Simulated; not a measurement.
# Al2Te3: a trial structure relaxed

Where does Al2Te3 go from the start given, tetradymite type (R-3m, No. 166)?

Method: DFT PBE, scalar-relativistic, plane waves, PAW.

### Step 1. The structure to begin with

The structure is trigonal, space group R-3m (No. 166). Conventional cell: a = 4.349 Å, b = 4.349 Å, c = 30.238 Å, α = 90.00°, β = 90.00°, γ = 120.00°. Around Al (site symmetry 3m) lie 6 Te at 3.05 to 3.22 Å. Te (site symmetry -3m) has 6 Al at 3.22 Å as nearest neighbours. Around Te (site symmetry 3m) lie 3 Al at 3.05 Å.

As a file:

```cif
data_structure
_symmetry_space_group_name_H-M 'R-3m:H'
_symmetry_Int_Tables_number 166
_cell_length_a 4.3488
_cell_length_b 4.3488
_cell_length_c 30.2381
_cell_angle_alpha 90.000
_cell_angle_beta 90.000
_cell_angle_gamma 120.000
_cell_volume 495.24
loop_
_atom_site_label
_atom_site_type_symbol
_atom_site_symmetry_multiplicity
_atom_site_Wyckoff_symbol
_atom_site_fract_x
_atom_site_fract_y
_atom_site_fract_z
_atom_site_occupancy
Al1 Al 6 c 0.33333 0.66667 0.06667 1
Te1 Te 3 a 0.00000 0.00000 0.00000 1
Te2 Te 6 c 0.00000 0.00000 0.20950 1
```

### Step 2. A first look at the start

The input, input.yaml:

```yaml
crystal:
  lattice:
    - [2.1743828583, 1.2553805285, 10.079367516]
    - [-2.1743828583, 1.2553805285, 10.079367516]
    - [0.0, -2.510761057, 10.079367516]
  atoms:
    - { symbol: Al, position: [0.4, 0.4, 0.4] }
    - { symbol: Al, position: [0.6, 0.6, 0.6] }
    - { symbol: Te, position: [0.0, 0.0, 0.0] }
    - { symbol: Te, position: [0.2095, 0.2095, 0.2095] }
    - { symbol: Te, position: [0.7905, 0.7905, 0.7905] }
basis:
  ecutwfc: 420
kpoints:
  mp_grid: { grid: [6, 6, 6] }
hamiltonian:
  xc: pbe
scf:
  occupations: { method: gaussian, width: 0.1 }
  lower_state_search: "off"
output:
  forces: true
  stress: true
  eigenvalues: true
```

On the command line:

```bash
$ dft run input.yaml --threads 1 --pin off --max-ram 2560MiB --backend cpu --events-out ev --progress --plain --runs-dir out
```

What it wrote, shortened:

```text
[...]
SCF converged after 8 iterations
Free energy (F): -22015.048143 eV
[...]
E sigma→0 (E₀):  -22015.041701 eV
Entropy (-TS):   -0.012884 eV (-2.577 meV/atom)
Fermi energy:    5.779921 eV
[...]
--- Forces (eV/Å), atoms counted from 1 ---
  atom   1  Al     0.00000000     0.00000000     0.75417129
  atom   2  Al    -0.00000000    -0.00000000    -0.75417129
  atom   3  Te    -0.00000000     0.00000000    -0.00000000
  atom   4  Te     0.00000000    -0.00000000     1.67699732
  atom   5  Te    -0.00000000     0.00000000    -1.67699732
[...]
--- Stress (GPa, compression-positive) ---
       -6.974790       0.000000      -0.000000
        0.000000      -6.974790       0.000000
       -0.000000       0.000000      -9.421752
  P = ⅓ Tr σ = -7.7904 GPa (-77.904 kbar)
--- Band table (eV; the first three rows and the last of 32) ---
[...]
```

Wall time 12 s (1 thread of Arm Neoverse V1, shared host); peak memory 0.43 GiB.

Read-out: pressure -7.8 GPa, largest force 1.68 eV/Å, gap on this mesh none (metal). With stress or forces this large, a rough relaxation on a coarse mesh goes ahead of the careful one.

### Step 3. Coarse relaxation

input.yaml: that of step 2 with these lines changed.

```diff
@@ -24 +24,6 @@
   eigenvalues: true
+relax:
+  adjacent_minimum: "off"
+  f_tol: 0.04
+  max_steps: 70
+  cell: { stress_tol: 0.4 }
```

On the command line:

```bash
$ dft run input.yaml --threads 1 --pin off --max-ram 2560MiB --backend cpu --events-out ev --progress --plain --runs-dir out
```

What it wrote:

```text
Warning: RAYON_NUM_THREADS=1 ignored (pool sized by the plan → 1); use --threads N
basis.fft_grid_basis auto: the FFT boxes are laid along the combinations [[1, 0, -1], [0, 1, -1], [0, 0, 1]] of the cell's own vectors, 4.349, 4.349 and 10.387 Å long. The dense box has 30×30×72 points. Along the cell's own vectors, as sized, it would have 72×72×72, 5.76 times as many. Of the 12 symmetry operations that the crystal satisfies within crystal.symmetry.tolerance (time reversal apart; of a slab, those that keep its plane) the dense box along the cell's own vectors carries 12, and the one as laid loses 8 of those. basis.fft_grid_basis: typed keeps the cell's own vectors: state it where this run's energies or levels are differenced outside the engine with another run's, or held beside a run that keeps those vectors.
Engine: dft, aarch64-unknown-linux-gnu
Pseudopotentials: kind: paw
Pseudopotential: Al, paw, valence charge 3, recommended cutoff 420 eV (normal), Al.paw
Pseudopotential: Te, paw, valence charge 16, recommended cutoff 420 eV (normal), Te.paw
Functional definition: PBE
  parameter kappa = 0.804
  parameter beta = 0.06672455060314922
  exchange = pbe_x(kappa = kappa, mu = beta*pi^2/3)
  correlation = pbe_c(beta = beta)
Crystal: 5 atoms, lattice volume = 165.081 Å³
Basis set: ecut = 420 eV, 3249 PW (Γ), FFT grids on a1−a3, a2−a3, a3, exchange–correlation on 60×60×144 points (8 copies of the dense FFT grid, shifted against one another)
Bands: 33, of which v1, the nominal top of the filled ones, is band 27 counted from 1 (26 counted from 0)
Symmetry: 12 space group operations
Space group: R-3m (ITA 166), of the structure as read, at distance tolerance 5.5e-5 Å
k-points: 32 of 216
Non-local potential: Al, projectors of the file, l = 0: 2, l = 1: 2, l = 2: 1
Non-local potential: Te, projectors of the file, l = 0: 2, l = 1: 2, l = 2: 2, l = 3: 2
PAW form: soft (Blöchl's): semilocal exchange-correlation on the pseudo side does not see the compensation charge
PAW one-centre angular grid: Al, 110 points (default); XC on 64 Gauss nodes
PAW one-centre angular grid: Te, 590 points (default); XC on 64 Gauss nodes
Initial density: superposition of atomic densities (neutral atoms: chi_scale 0, normalization atom), corrected by the library's trained network
Initial wavefunctions: pseudopotential atomic-orbital guess
Functional: x = pbe(κ = 0.804, μ = 0.2195149727645171), c = pbe(β = 0.06672455060314922)
SCF iter   1: F=—  HF=-22015.054983 eV  |F-HF|=—  |Δ(HF+E_count)|=         —  Δρ=1.97e-3  dr2=1.78e-2  ethr=1.77e-3  ⟨swp⟩=6.5  Hψ=4538  notcnv=0
preconditioner: auto → Kerker (q_TF=auto, 2.265 Å⁻¹)  [metal: Δε(μ)=0.056 eV  Ē_g=7.119 eV  σ=0.100 eV  W_gap=0.30  n_scr=36 (ndim 8)  ℏωp=14.2 eV  f_vac=0.003  D(μ)=2.38/eV (n_scr^D=4)]
SCF iter   2: F=—  HF=-22015.049937 eV  |F-HF|=—  |Δ(HF+E_count)|=   5.05e-3  Δρ=1.20e-3  dr2=8.11e-3  ethr=3.30e-5  ⟨swp⟩=2.0  Hψ=1593  notcnv=0
SCF iter   3: F=—  HF=-22015.048312 eV  |F-HF|=—  |Δ(HF+E_count)|=   1.62e-3  Δρ=3.87e-4  dr2=5.78e-4  ethr=1.50e-5  ⟨swp⟩=2.1  Hψ=1402  notcnv=0
SCF iter   4: F=—  HF=-22015.048136 eV  |F-HF|=—  |Δ(HF+E_count)|=   1.76e-4  Δρ=2.05e-4  dr2=2.23e-4  ethr=1.07e-6  ⟨swp⟩=2.8  Hψ=1924  notcnv=0
SCF iter   5: F=—  HF=-22015.048137 eV  |F-HF|=—  |Δ(HF+E_count)|=   6.38e-7  Δρ=7.35e-5  dr2=2.53e-5  ethr=4.14e-7  ⟨swp⟩=3.0  Hψ=2002  notcnv=0
SCF iter   6: F=—  HF=-22015.048142 eV  |F-HF|=—  |Δ(HF+E_count)|=   5.33e-6  Δρ=2.29e-5  dr2=1.72e-6  ethr=4.68e-8  ⟨swp⟩=3.0  Hψ=1979  notcnv=0
SCF iter   7: F=—  HF=-22015.048143 eV  |F-HF|=—  |Δ(HF+E_count)|=   1.18e-6  Δρ=8.30e-6  dr2=3.09e-7  ethr=3.18e-9  ⟨swp⟩=2.0  Hψ=1403  notcnv=0
SCF iter   8: F=-22015.048143 eV  HF=-22015.048143 eV  |F-HF|=3.40e-8  |Δ(HF+E_count)|=   1.08e-7  Δρ=3.82e-6  dr2=5.99e-8  ethr=1.85e-10  ⟨swp⟩=10.7  Hψ=5116  notcnv=0
SCF 1 converged in 8 iterations: F = -22015.048143 eV  dr2 = 5.99e-8
relax step   1: F+E_penalty+E_count = -22015.04814340 eV  Δ(F+E_penalty+E_count) = +0.000e0 eV  max|allowed force component| = 1.677e0 eV/Å  Δτ_max = 0.0000 Å  P = -7.790 GPa  Ω = 165.081 Å³  (8 SCF iters, dr2 threshold 1.00e-7 eV, accepted)
Crystal: 5 atoms, lattice volume = 147.425 Å³
Basis set: ecut = 420 eV, 2847 PW (Γ), FFT grids on a1−a3, a2−a3, a3, exchange–correlation on 60×60×144 points (8 copies of the dense FFT grid, shifted against one another)
Initial density: handed on by an earlier stage of this run
Initial wavefunctions: those handed on with the density
iter 1 solved again at ethr=1.42e-4 eV; its pass at ethr=3.10e-3 eV (dr2=7.69e-2 eV) is discarded
SCF iter   1: F=—  HF=-22016.312195 eV  |F-HF|=—  |Δ(HF+E_count)|=         —  Δρ=6.63e-3  dr2=7.84e-2  ethr=1.42e-4  ⟨swp⟩=1.0  Hψ=6492  notcnv=0
preconditioner: auto → Resta (q_TF=auto, 2.308 Å⁻¹)  ε∞=4.7  [insulator: Δε(μ)=0.108 eV  Ē_g=7.769 eV  σ=0.100 eV  W_gap=0.52  n_scr=36 (ndim 8)  ℏωp=15.0 eV  f_vac=0.004  D(μ)=1.05/eV (n_scr^D=2)  ε∞_Penn≈4.7]
SCF iter   2: F=—  HF=-22016.302226 eV  |F-HF|=—  |Δ(HF+E_count)|=   9.97e-3  Δρ=3.75e-3  dr2=2.06e-2  ethr=1.42e-4  ⟨swp⟩=1.1  Hψ=1059  notcnv=0
SCF iter   3: F=—  HF=-22016.300360 eV  |F-HF|=—  |Δ(HF+E_count)|=   1.87e-3  Δρ=8.81e-4  dr2=3.16e-3  ethr=3.81e-5  ⟨swp⟩=2.3  Hψ=1373  notcnv=0
SCF iter   4: F=—  HF=-22016.300245 eV  |F-HF|=—  |Δ(HF+E_count)|=   1.15e-4  Δρ=2.36e-4  dr2=9.98e-5  ethr=5.86e-6  ⟨swp⟩=2.0  Hψ=1220  notcnv=0
SCF iter   5: F=—  HF=-22016.300387 eV  |F-HF|=—  |Δ(HF+E_count)|=   1.42e-4  Δρ=7.23e-5  dr2=1.19e-5  ethr=1.85e-7  ⟨swp⟩=2.0  Hψ=1441  notcnv=0
SCF iter   6: F=—  HF=-22016.300402 eV  |F-HF|=—  |Δ(HF+E_count)|=   1.47e-5  Δρ=1.89e-5  dr2=5.52e-7  ethr=2.20e-8  ⟨swp⟩=2.8  Hψ=1776  notcnv=0
SCF iter   7: F=-22016.300403 eV  HF=-22016.300403 eV  |F-HF|=4.59e-8  |Δ(HF+E_count)|=   7.94e-7  Δρ=5.61e-6  dr2=3.63e-8  ethr=9.26e-10  ⟨swp⟩=8.1  Hψ=4851  notcnv=0
SCF 2 converged in 7 iterations: F = -22016.300403 eV  dr2 = 3.63e-8
relax step   2: F+E_penalty+E_count = -22016.30040255 eV  Δ(F+E_penalty+E_count) = -1.252e0 eV  max|allowed force component| = 7.865e-1 eV/Å  Δτ_max = 0.1861 Å  P = -4.325 GPa  Ω = 147.425 Å³  energy of the carried Pulay correction = +2.538e-3 eV  (7 SCF iters, dr2 threshold 5.00e-7 eV, accepted)
Crystal: 5 atoms, lattice volume = 134.413 Å³
Basis set: ecut = 420 eV, 2623 PW (Γ), FFT grids on a1−a3, a2−a3, a3, exchange–correlation on 60×60×144 points (8 copies of the dense FFT grid, shifted against one another)
iter 1 solved again at ethr=1.35e-4 eV; its pass at ethr=3.10e-3 eV (dr2=7.31e-2 eV) is discarded
SCF iter   1: F=—  HF=-22016.555519 eV  |F-HF|=—  |Δ(HF+E_count)|=         —  Δρ=7.06e-3  dr2=7.64e-2  ethr=1.35e-4  ⟨swp⟩=2.0  Hψ=5986  notcnv=0
preconditioner: auto → Kerker (q_TF=auto, 2.344 Å⁻¹)  [metal: Δε(μ)=0.005 eV  Ē_g=8.325 eV  σ=0.100 eV  W_gap=0.03  n_scr=30 (ndim 8)  ℏωp=15.7 eV  f_vac=0.009  D(μ)=1.61/eV (n_scr^D=4)]
SCF iter   2: F=—  HF=-22016.545724 eV  |F-HF|=—  |Δ(HF+E_count)|=   9.80e-3  Δρ=4.23e-3  dr2=3.36e-2  ethr=1.35e-4  ⟨swp⟩=1.0  Hψ=1056  notcnv=0
SCF iter   3: F=—  HF=-22016.540281 eV  |F-HF|=—  |Δ(HF+E_count)|=   5.44e-3  Δρ=6.45e-4  dr2=2.11e-3  ethr=6.21e-5  ⟨swp⟩=2.0  Hψ=1233  notcnv=0
SCF iter   4: F=—  HF=-22016.540268 eV  |F-HF|=—  |Δ(HF+E_count)|=   1.25e-5  Δρ=3.13e-4  dr2=4.50e-4  ethr=3.91e-6  ⟨swp⟩=2.0  Hψ=1331  notcnv=0
SCF iter   5: F=—  HF=-22016.540350 eV  |F-HF|=—  |Δ(HF+E_count)|=   8.18e-5  Δρ=1.17e-4  dr2=1.04e-4  ethr=8.34e-7  ⟨swp⟩=2.2  Hψ=1317  notcnv=0
SCF iter   6: F=—  HF=-22016.540361 eV  |F-HF|=—  |Δ(HF+E_count)|=   1.07e-5  Δρ=4.33e-5  dr2=1.47e-5  ethr=1.93e-7  ⟨swp⟩=2.0  Hψ=1342  notcnv=0
SCF iter   7: F=—  HF=-22016.540362 eV  |F-HF|=—  |Δ(HF+E_count)|=   1.08e-6  Δρ=1.56e-5  dr2=9.04e-7  ethr=2.72e-8  ⟨swp⟩=2.0  Hψ=1319  notcnv=0
SCF iter   8: F=-22016.540362 eV  HF=-22016.540362 eV  |F-HF|=7.56e-8  |Δ(HF+E_count)|=   1.34e-7  Δρ=6.66e-6  dr2=1.22e-7  ethr=9.26e-10  ⟨swp⟩=7.4  Hψ=4741  notcnv=0
SCF 3 converged in 8 iterations: F = -22016.540362 eV  dr2 = 1.22e-7
relax step   3: F+E_penalty+E_count = -22016.54036182 eV  Δ(F+E_penalty+E_count) = -2.400e-1 eV  max|allowed force component| = 4.673e-1 eV/Å  Δτ_max = 0.1944 Å  P = +2.107 GPa  Ω = 134.413 Å³  energy of the carried Pulay correction = +4.602e-3 eV  (8 SCF iters, dr2 threshold 5.00e-7 eV, accepted)
[... 11 lines left out ...]
relax step   4: F+E_penalty+E_count = -22016.58510097 eV  Δ(F+E_penalty+E_count) = -4.474e-2 eV  max|allowed force component| = 1.796e-1 eV/Å  Δτ_max = 0.0972 Å  P = -0.435 GPa  Ω = 142.171 Å³  energy of the carried Pulay correction = +3.350e-3 eV  (6 SCF iters, dr2 threshold 5.00e-7 eV, accepted)
[... 11 lines left out ...]
relax step   5: F+E_penalty+E_count = -22016.59947284 eV  Δ(F+E_penalty+E_count) = -1.437e-2 eV  max|allowed force component| = 2.004e-1 eV/Å  Δτ_max = 0.0692 Å  P = -0.294 GPa  Ω = 139.916 Å³  energy of the carried Pulay correction = +3.707e-3 eV  (6 SCF iters, dr2 threshold 5.00e-7 eV, accepted)
[... 11 lines left out ...]
relax step   6: F+E_penalty+E_count = -22016.60959814 eV  Δ(F+E_penalty+E_count) = -1.013e-2 eV  max|allowed force component| = 3.167e-2 eV/Å  Δτ_max = 0.0552 Å  P = +0.094 GPa  Ω = 140.961 Å³  energy of the carried Pulay correction = +3.541e-3 eV  (6 SCF iters, dr2 threshold 5.00e-7 eV, accepted)
[... 13 lines left out ...]
relax step   7: F+E_penalty+E_count = -22016.61474417 eV  Δ(F+E_penalty+E_count) = -5.146e-3 eV  max|allowed force component| = 3.633e-2 eV/Å  Δτ_max = 0.0521 Å  P = +0.185 GPa  Ω = 142.712 Å³  energy of the carried Pulay correction = +3.265e-3 eV  (8 SCF iters, accepted)
[... 12 lines left out ...]
relax step   8: F+E_penalty+E_count = -22016.62320950 eV  Δ(F+E_penalty+E_count) = -8.465e-3 eV  max|allowed force component| = 6.816e-2 eV/Å  Δτ_max = 0.1281 Å  P = +0.413 GPa  Ω = 147.507 Å³  energy of the carried Pulay correction = +2.526e-3 eV  (7 SCF iters, dr2 threshold 5.00e-7 eV, accepted)
[... 11 lines left out ...]
relax step   9: F+E_penalty+E_count = -22016.62463578 eV  Δ(F+E_penalty+E_count) = -1.426e-3 eV  max|allowed force component| = 1.532e-2 eV/Å  Δτ_max = 0.0147 Å  P = +0.098 GPa  Ω = 148.989 Å³  energy of the carried Pulay correction = +2.302e-3 eV  (6 SCF iters, dr2 threshold 4.40e-7 eV, accepted)
Basis set: ecut = 420 eV, 2933 PW (Γ), FFT grids on a1−a3, a2−a3, a3, exchange–correlation on 54×54×150 points (8 copies of the dense FFT grid, shifted against one another)
Initial wavefunctions: pseudopotential atomic-orbital guess (no wavefunctions were taken with the density)
iter 1 solved again at ethr=5.77e-7 eV; its pass at ethr=3.10e-3 eV (dr2=3.11e-4 eV) is discarded
SCF iter   1: F=—  HF=-22016.622646 eV  |F-HF|=—  |Δ(HF+E_count)|=         —  Δρ=1.73e-4  dr2=1.89e-6  ethr=5.77e-7  ⟨swp⟩=3.1  Hψ=7418  notcnv=0
preconditioner: auto → LDOS  [metal: Δε(μ)=0.005 eV  Ē_g=8.187 eV  σ=0.100 eV  W_gap=0.03  n_scr=36 (ndim 8)  ℏωp=14.9 eV  f_vac=0.083  D(μ)=2.20/eV (n_scr^D=4)  β→1.0]
SCF iter   2: F=—  HF=-22016.623600 eV  |F-HF|=—  |Δ(HF+E_count)|=   9.54e-4  Δρ=1.48e-5  dr2=3.24e-7  ethr=3.49e-9  ⟨swp⟩=2.0  Hψ=1926  notcnv=0
SCF iter   3: F=—  HF=-22016.623600 eV  |F-HF|=—  |Δ(HF+E_count)|=   4.25e-7  Δρ=4.96e-6  dr2=3.19e-8  ethr=6.00e-10  ⟨swp⟩=2.0  Hψ=1924  notcnv=0
SCF iter   4: F=-22016.623600 eV  HF=-22016.623600 eV  |F-HF|=6.90e-9  |Δ(HF+E_count)|=   2.40e-7  Δρ=1.07e-6  dr2=1.76e-9  ethr=5.93e-12  ⟨swp⟩=5.5  Hψ=5258  notcnv=0
SCF 10 converged in 4 iterations: F = -22016.623600 eV  dr2 = 1.76e-9
relax step  10: F+E_penalty+E_count = -22016.62359989 eV  Δ(F+E_penalty+E_count) = +1.036e-3 eV  max|allowed force component| = 1.513e-2 eV/Å  Δτ_max = 0.0000 Å  P = +0.093 GPa  Ω = 148.989 Å³  stress off target by 1.39e-1 GPa  SCF on the basis re-selected at this cell (its energy is not comparable with the rows above)  (4 SCF iters)
basis re-selected at this cell: Δ(F+E_penalty+E_count) = +1.036e-3 eV, ΔP = -0.005 GPa vs the last step (what re-selecting the basis moved, of the pressure what is left beyond the Pulay correction that the steps carried, after the strain that the cell walked since its last selection, with what the two solves' SCF thresholds leave and, on support functions, any second-order correction that the steps lacked; it is no measure of the basis error at this ecutwfc). The dense FFT grid was sized anew with the basis: this SCF ran on 27×27×75 points, the steps before it on 30×30×72, so part of this shift can come from that change (see relax.cell in the input reference). This SCF's stress stands 1.39e-1 GPa from its target on what of the cell is left free (relax.cell.stress_tol is 4.00e-1 GPa) and its largest allowed force component is 1.51e-2 eV/Å (relax.f_tol is 4.00e-2 eV/Å): within both
SCF converged after 4 iterations
Free energy (F): -22016.623600 eV
Harris-Foulkes:  -22016.623600 eV  (|F-HF|=6.90e-9)
Internal energy: -22016.612582 eV  (E = F + TS)
E sigma→0 (E₀):  -22016.618091 eV
Entropy (-TS):   -0.011018 eV (-2.204 meV/atom)
Fermi energy:    6.690638 eV
--- Per-component energies (eV) ---
  E_band       = -832.871057
  E_kinetic    = 586.291958
  E_local      = -4611.825911  (includes V_loc(G=0)·N_el)
  E_nonlocal   = -910.391113
  E_hartree    = 2810.470234
  E_xc         = -451.476231
  E_vxc        = -369.343878  (∫ρ·V_xc dr)
  E_paw        = -14922.225758  (= ΣΔE_a)
  E_vpaw       = -1148.538882  (= ΣTr[D̂ρ^β])
  E_aug_tail   = -0.000546  (compensation charges beyond the density's cutoff)
  E_ewald      = -4517.455216
  E_smearing   = -0.011018  (= −TS)
  E_closure    = 0.000000  (closes the sum)
  Σ components = -22016.623600   (vs F -22016.623600, Δ=0.00e0)
--- Forces (eV/Å), atoms counted from 1 ---
  atom   1  Al     0.00000000     0.00000000     0.01512956
  atom   2  Al    -0.00000000    -0.00000000    -0.01512956
  atom   3  Te    -0.00000000     0.00000000    -0.00000000
  atom   4  Te     0.00000000     0.00000000    -0.00322414
  atom   5  Te    -0.00000000    -0.00000000     0.00322414
  max |Σ_I F_I| component: 1.73e-18 eV/Å
--- Stress (GPa, compression-positive) ---
        0.069925       0.000000       0.000000
        0.000000       0.069925       0.000000
        0.000000       0.000000       0.138706
  P = ⅓ Tr σ = 0.0929 GPa (0.929 kbar)
--- Band table (eV; the first three rows and the last of 32) ---
  k-point 0: bands = ["-29.6504", "-29.6504", "-29.6276", "-29.6276", "-29.6191", "-29.3224", "-29.3224", "-29.3224", "-29.3224", "-29.2883", "-29.2883", "-29.2882", "-29.2882", "-29.2764", "-29.2762", "-5.5457", "-4.7837", "-4.1485", "1.3849", "3.2747", "6.3276", "6.3276", "6.3859", "6.4538", "6.4538", "6.5504", "6.5504", "8.4508", "9.7289", "9.9004", "10.2584", "10.2584", "11.5826"]
  k-point 1: bands = ["-29.6504", "-29.6494", "-29.6279", "-29.6276", "-29.6186", "-29.3223", "-29.3223", "-29.3213", "-29.3213", "-29.2887", "-29.2886", "-29.2884", "-29.2883", "-29.2758", "-29.2757", "-5.2859", "-4.5555", "-3.9757", "1.5528", "3.1996", "4.5391", "4.8352", "5.4423", "5.5173", "6.0540", "6.3827", "6.6886", "8.5507", "9.6133", "10.4299", "10.8446", "11.4287", "11.6411"]
  k-point 2: bands = ["-29.6504", "-29.6473", "-29.6287", "-29.6278", "-29.6175", "-29.3223", "-29.3223", "-29.3192", "-29.3192", "-29.2894", "-29.2893", "-29.2885", "-29.2884", "-29.2746", "-29.2746", "-4.5963", "-3.9936", "-3.6235", "1.3042", "2.2356", "2.6704", "3.8399", "4.7490", "4.7632", "5.4083", "6.1512", "6.3703", "7.0327", "9.0268", "10.0668", "10.6244", "11.1477", "11.6561"]
  k-point 31: bands = ["-29.6504", "-29.6504", "-29.6275", "-29.6275", "-29.6191", "-29.3224", "-29.3224", "-29.3224", "-29.3224", "-29.2883", "-29.2883", "-29.2882", "-29.2882", "-29.2764", "-29.2762", "-5.5259", "-4.8560", "-4.0812", "1.1863", "3.9017", "5.5134", "6.3200", "6.3200", "6.4819", "6.4819", "6.5293", "6.5293", "9.0637", "9.6034", "9.9251", "10.2892", "10.2892", "11.5165"]
--- Relaxed structure (9 steps of the walk, 9 accepted, 1 SCFs on fresh bases) ---
  F+E_penalty+E_count = -22016.62359989 eV   max|allowed force component| = 1.513e-2 eV/Å   (the final SCF, on the basis selected at the relaxed cell)
  cell:  # Å, volume = 148.9887 Å³
    - [2.0048713277621757, 1.1575130007740544, 10.700144044742183]
    - [-2.0048713277621757, 1.1575130007740544, 10.700144044742183]
    - [-1.2212112857306826e-17, -2.315026001548109, 10.700144044742183]
  atoms:
    - { symbol: Al, position: [0.39258870721101685, 0.39258870721101685, 0.39258870721101685] }
    - { symbol: Al, position: [0.6074112927889833, 0.6074112927889833, 0.6074112927889833] }
    - { symbol: Te, position: [1.0326382919700739e-19, 1.0326382919700707e-19, 1.0326382919700732e-19] }
    - { symbol: Te, position: [0.23036317767243616, 0.23036317767243616, 0.23036317767243616] }
    - { symbol: Te, position: [0.7696368223275639, 0.7696368223275639, 0.7696368223275639] }
```

It took 2.2 min on 1 thread of Arm Neoverse V1, shared host; peak memory 0.47 GiB.

Step by step:

| step | energy from step 1 (eV/cell) | largest force component (eV/Å) | pressure (GPa) | volume (Å³) |
| --- | --- | --- | --- | --- |
| 1 | 0.0000 | 1.6770 | -7.79 | 165.08 |
| 2 | -1.2523 | 0.7865 | -4.33 | 147.42 |
| 3 | -1.4922 | 0.4673 | 2.11 | 134.41 |
| 4 | -1.5370 | 0.1796 | -0.44 | 142.17 |
| 5 | -1.5513 | 0.2004 | -0.29 | 139.92 |
| 6 | -1.5615 | 0.0317 | 0.09 | 140.96 |
| 7 | -1.5666 | 0.0363 | 0.19 | 142.71 |
| 8 | -1.5751 | 0.0682 | 0.41 | 147.51 |
| 9 | -1.5765 | 0.0153 | 0.10 | 148.99 |
| 10 | -1.5755 | 0.0151 | 0.09 | 148.99 |

Step 1 is the start. Step 10 repeats the geometry before it on a plane-wave basis chosen anew for that cell, so its energy need not be comparable with the rows above.

Lengths and angles in the start's conventional setting:

|  | before | after | change |
| --- | --- | --- | --- |
| a (Å) | 4.349 | 4.010 | -7.8 % |
| b (Å) | 4.349 | 4.010 | -7.8 % |
| c (Å) | 30.238 | 32.100 | +6.2 % |
| volume (Å³/atom) | 33.02 | 29.80 | -9.7 % |
| shortest distance (Å) | 3.048 | 2.707 | -11.2 % |
| space group (0.01 Å) | R-3m | R-3m | same |

Forces and stress were held to the start's 12 operations: a distortion of lower symmetry was not tested.

(Part 1 of 2 ends here.)
